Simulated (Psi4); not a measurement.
# CrCl2O2 (SMILES [O]=[Cr](=[O])([Cl])[Cl]) at MP3/def2-SVP

What is the energy change on altering one bond length of CrCl2O2 at MP3/def2-SVP? 

The calculation is run with Psi4 1.11.

10 further runs of the same task are left out: 10 that didn't finish.

### Step 1. The molecule

The species is CrCl2O2 (5 atoms), meant as a singlet with charge 0. SMILES: `[O]=[Cr](=[O])([Cl])[Cl]`. Geometry: relaxed at PBE0-D4/def2-TZVP.

Bond lengths: O1–Cr2 1.536 Å, Cr2–O3 1.536 Å, Cr2–Cl4 2.104 Å, Cr2–Cl5 2.104 Å. Angles: O1–Cr2–O3 109.0°, O1–Cr2–Cl4 109.3°, O1–Cr2–Cl5 109.3°, O3–Cr2–Cl4 109.3°, O3–Cr2–Cl5 109.3°, Cl4–Cr2–Cl5 110.7°.

### Step 2. The energy at MP3/def2-SVP

Input file run_ase.py:

```python
import numpy as np
from ase.calculators.psi4 import Psi4
from ase import Atoms

mol = Atoms(['O', 'Cr', 'O', 'Cl', 'Cl'], positions=[
    [0.374570, -0.043450, 1.565000],
    [0.078670, -0.072270, 0.057880],
    [0.938460, -1.162700, -0.599050],
    [-1.956170, -0.516920, -0.242370],
    [0.564460, 1.795340, -0.781470],
])
calc = Psi4(atoms=mol, method='mp3', basis='def2-SVP', memory='2200MB', num_threads=1, charge=0, multiplicity=1, label='calc')
calc.psi4.set_options({'puream': True, 'e_convergence': 1e-09, 'd_convergence': 1e-08, 'scf_type': 'pk', 'num_frozen_docc': 17, 'mp_type': 'conv'})
mol.calc = calc

print(f'energy: {mol.get_potential_energy():.6f} eV')
```

Run with:

```console
$ python run_ase.py
```

calc.dat:

```text
[...]
  Running in c1 symmetry.
[...]
  Nuclear repulsion =  491.551494877861444
[...]
  Multiplicity = 1
[...]
  Nalpha       = 37
  Nbeta        = 37
[...]
    Number of basis functions: 95
[...]
   @RHF iter   1: -2110.87181823696892   -8.20309e-01   9.57706e-03 DIIS/ADIIS
[...]
   @RHF iter  23: -2111.21726025158114   -1.36424e-12   9.71355e-09 DIIS
[...]
    Orbital Energies [Eh]
    ---------------------
    Doubly Occupied:
       1A   -221.044352     2A   -104.837934     3A   -104.837889
       4A    -26.898624     5A    -22.835476     6A    -22.833441
       7A    -22.831242     8A    -20.699995     9A    -20.699993
      10A    -10.601582    11A    -10.601578    12A     -8.075936
      13A     -8.075931    14A     -8.073085    15A     -8.073081
      16A     -8.072775    17A     -8.072768    18A     -3.812712
      19A     -2.576139    20A     -2.561799    21A     -2.544617
      22A     -1.332007    23A     -1.318315    24A     -1.119261
      25A     -1.111630    26A     -0.707274    27A     -0.704436
      28A     -0.646620    29A     -0.640485    30A     -0.628771
      31A     -0.572918    32A     -0.563379    33A     -0.545515
      34A     -0.528204    35A     -0.503652    36A     -0.486215
[...]
  @RHF Final Energy: -2111.21726025158114
   => Energetics <=
    Nuclear Repulsion Energy =            491.5514948778614439
    One-Electron Energy =               -3884.4431953558510031
    Two-Electron Energy =                1281.6744402264084783
    Total Energy =                      -2111.2172602515811377
[...]
 Multipole Moments:
 ------------------------------------------------------------------------------------
     Multipole            Electronic (a.u.)      Nuclear  (a.u.)        Total (a.u.)
 ------------------------------------------------------------------------------------
 L = 1.  Multiply by 2.5417464519 to convert [e a0] to [Debye]
 Dipole X            :         -0.3080790            0.1377881           -0.1702909
 Dipole Y            :          0.2829812           -0.1265672            0.1564140
 Dipole Z            :         -0.2265975            0.1013534           -0.1252441
 Magnitude           :                                                    0.2629647
[...]
	SCS-MP2 Total Energy (a.u.)        : -2112.53511393341932
	SOS-MP2 Total Energy (a.u.)        : -2112.47926463372187
[...]
	SOS-PI-MP2 Total Energy (a.u.)     : -2112.57634189388682
[...]
	MP2 Total Energy (a.u.)            : -2112.64681253281333
[...]
	SCS-MP3 Total Energy (a.u.)        : -2112.41966237334464
[...]
	MP3 Total Energy (a.u.)            : -2112.18500629251457
[...]
```

On the terminal:

```text
energy: -57475.481561 eV
```

Wall time 13 s (1 thread of Intel Xeon Platinum 8259CL at 2.50GHz (Skylake/Cascade Lake), shared host); peak memory 0.64 GiB.

### Step 3. The distorted shape, same level

Input file job.in:

```
memory 2.2 GB

molecule {
  0 1
  O      0.301690    -0.323635     1.690922
  Cr     0.005790    -0.352455     0.183802
  O      0.865580    -1.442885    -0.473128
  Cl    -2.029050    -0.797105    -0.116448
  Cl     0.564460     1.795340    -0.781470
  units angstrom
  symmetry c1
}

set globals {
  basis def2-SVP
  puream true
  e_convergence 1e-09
  d_convergence 1e-08
  scf_type pk
  num_frozen_docc 17
  mp_type conv
}

energy_value = energy("mp3")
```

Run with:

```console
$ psi4 -i job.in -o job.out -n 1
```

job.out:

```text
[...]
  Running in c1 symmetry.
[...]
  Nuclear repulsion =  470.913786066602768
[...]
  Multiplicity = 1
[...]
  Nalpha       = 37
  Nbeta        = 37
[...]
    Number of basis functions: 95
[...]
   @RHF iter   1: -2110.78520494634449   -1.03465e+00   1.04059e-02 DIIS/ADIIS
[...]
   @RHF iter  30: -2111.19899184156475   -2.31921e-11   8.51431e-09 DIIS
[...]
    Orbital Energies [Eh]
    ---------------------
    Doubly Occupied:
       1A   -221.060493     2A   -104.850826     3A   -104.811051
       4A    -26.912709     5A    -22.850065     6A    -22.848299
       7A    -22.844968     8A    -20.719777     9A    -20.719773
      10A    -10.614306    11A    -10.569778    12A     -8.088615
      13A     -8.085779    14A     -8.085426    15A     -8.044189
      16A     -8.041547    17A     -8.041416    18A     -3.822942
      19A     -2.588126    20A     -2.571846    21A     -2.550922
      22A     -1.347784    23A     -1.334188    24A     -1.126780
      25A     -1.065618    26A     -0.721609    27A     -0.717690
      28A     -0.652265    29A     -0.646591    30A     -0.638326
      31A     -0.587022    32A     -0.562058    33A     -0.521574
      34A     -0.507522    35A     -0.502646    36A     -0.466303
[...]
  @RHF Final Energy: -2111.19899184156475
   => Energetics <=
    Nuclear Repulsion Energy =            470.9137860666027677
    One-Electron Energy =               -3843.0567038582812529
    Two-Electron Energy =                1260.9439259501139077
    Total Energy =                      -2111.1989918415647480
[...]
 Multipole Moments:
 ------------------------------------------------------------------------------------
     Multipole            Electronic (a.u.)      Nuclear  (a.u.)        Total (a.u.)
 ------------------------------------------------------------------------------------
 L = 1.  Multiply by 2.5417464519 to convert [e a0] to [Debye]
 Dipole X            :         -0.4787727            0.1629053           -0.3158674
 Dipole Y            :         -0.3125640           -0.0300049           -0.3425689
 Dipole Z            :          0.0369301            0.0579559            0.0948860
 Magnitude           :                                                    0.4755303
[...]
	SCS-MP2 Total Energy (a.u.)        : -2112.52510550317083
	SOS-MP2 Total Energy (a.u.)        : -2112.47011090918613
[...]
	SOS-PI-MP2 Total Energy (a.u.)     : -2112.56788929900313
[...]
	MP2 Total Energy (a.u.)            : -2112.63509469113933
[...]
	SCS-MP3 Total Energy (a.u.)        : -2112.40559318419537
[...]
	MP3 Total Energy (a.u.)            : -2112.15704541523792
[...]
```

Run time: 14 s. Hardware: 1 thread of Intel Xeon Platinum 8259CL at 2.50GHz (Skylake/Cascade Lake), shared host; peak memory 0.63 GiB.

### Step 4. Summary of results

Level: MP3/def2-SVP, 17 core orbitals frozen.

```
                                                           quantity           value
                                          first shape: total energy  -2112.18501 Eh
                   first shape: HOMO energy (Hartree–Fock orbitals)       -12.99 eV
                   first shape: LUMO energy (Hartree–Fock orbitals)        -1.54 eV
                 first shape: HOMO–LUMO gap (Hartree–Fock orbitals)        11.45 eV
          first shape: correlation energy (17 core orbitals frozen)      -967.7 mEh
                                      distorted shape: total energy  -2112.15705 Eh
               distorted shape: HOMO energy (Hartree–Fock orbitals)       -12.62 eV
               distorted shape: LUMO energy (Hartree–Fock orbitals)        -2.53 eV
             distorted shape: HOMO–LUMO gap (Hartree–Fock orbitals)        10.09 eV
      distorted shape: correlation energy (17 core orbitals frozen)      -958.1 mEh
energy change with the Cr2–Cl5 bond stretched from 2.104 to 2.420 Å        0.761 eV
```

With the Cr2–Cl5 bond stretched from 2.104 to 2.420 Å the energy rises by 0.76 eV (17.5 kcal/mol). The first shape isn't relaxed at this level, so the change isn't measured from a minimum.
